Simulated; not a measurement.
# ErP5: the cost of one run

Program: an electronic-structure code. Level of theory: DFT PBE, scalar-relativistic, plane waves, PAW; 4f electrons in the core of a trivalent norm-conserving potential. These are calculated values, not measurements.

## (1) The starting structure

The structure is cubic, space group F-43m (No. 216). Conventional cell: a = 7.862 Å, b = 7.862 Å, c = 7.862 Å, α = 90.00°, β = 90.00°, γ = 90.00°. Er (site symmetry -43m) is surrounded by 16 P at 3.26 to 3.40 Å. P (site symmetry -43m) has 12 P at 3.26 Å and 4 Er at 3.40 Å in its first shell of neighbours. P (site symmetry 3m) has 9 P at 2.78 to 3.26 Å and 3 Er at 3.26 Å in its first shell of neighbours.

Coordinates:

```cif
data_structure
_symmetry_space_group_name_H-M 'P 1'
_symmetry_Int_Tables_number 1
_cell_length_a 5.5593
_cell_length_b 5.5593
_cell_length_c 5.5593
_cell_angle_alpha 60.000
_cell_angle_beta 60.000
_cell_angle_gamma 60.000
_cell_volume 121.49
loop_
_atom_site_label
_atom_site_type_symbol
_atom_site_fract_x
_atom_site_fract_y
_atom_site_fract_z
_atom_site_occupancy
Er1 Er 0.00000 0.00000 0.00000 1
P1 P 0.75000 0.75000 0.75000 1
P2 P 0.37500 0.37500 0.87500 1
P3 P 0.37500 0.87500 0.37500 1
P4 P 0.87500 0.37500 0.37500 1
P5 P 0.37500 0.37500 0.37500 1
```

A structure generator made this guess: species swapped into a database cell of HoCu5 (F-43m, No. 216), with Er on the Ho sites and P on the Cu sites. Its size is a rough estimate.

## (2) A first look at the guess

The input, input.yaml:

```yaml
crystal:
  lattice:
    - [0.0, 3.93098645, 3.93098645]
    - [3.93098645, 0.0, 3.93098645]
    - [3.93098645, 3.93098645, 0.0]
  atoms:
    - { symbol: Er, position: [0.0, 0.0, 0.0] }
    - { symbol: P, position: [0.75, 0.75, 0.75] }
    - { symbol: P, position: [0.375, 0.375, 0.875] }
    - { symbol: P, position: [0.375, 0.875, 0.375] }
    - { symbol: P, position: [0.875, 0.375, 0.375] }
    - { symbol: P, position: [0.375, 0.375, 0.375] }
basis:
  ecutwfc: 770
kpoints:
  mp_grid: { grid: [4, 4, 4] }
hamiltonian:
  xc: pbe
  pseudopotentials:
    kind: paw
    paw: { Er: "pseudopotentials/pbe/nc/lanthanide_3plus/Er.nc.paw" }
scf:
  occupations: { method: gaussian, width: 0.1 }
  lower_state_search: "off"
output:
  forces: true
  stress: true
  eigenvalues: true
```

Run with:

```console
dft run input.yaml --threads 1 --pin off --max-ram 2560MiB --backend cpu --events-out ev --progress --plain --runs-dir out
```

**Question.** How long does this run take on 1 thread of Intel Xeon at 2.50GHz (Skylake/Cascade Lake), shared host, and how much memory does it need?

About 12 s, with a peak of 0.42 GiB.
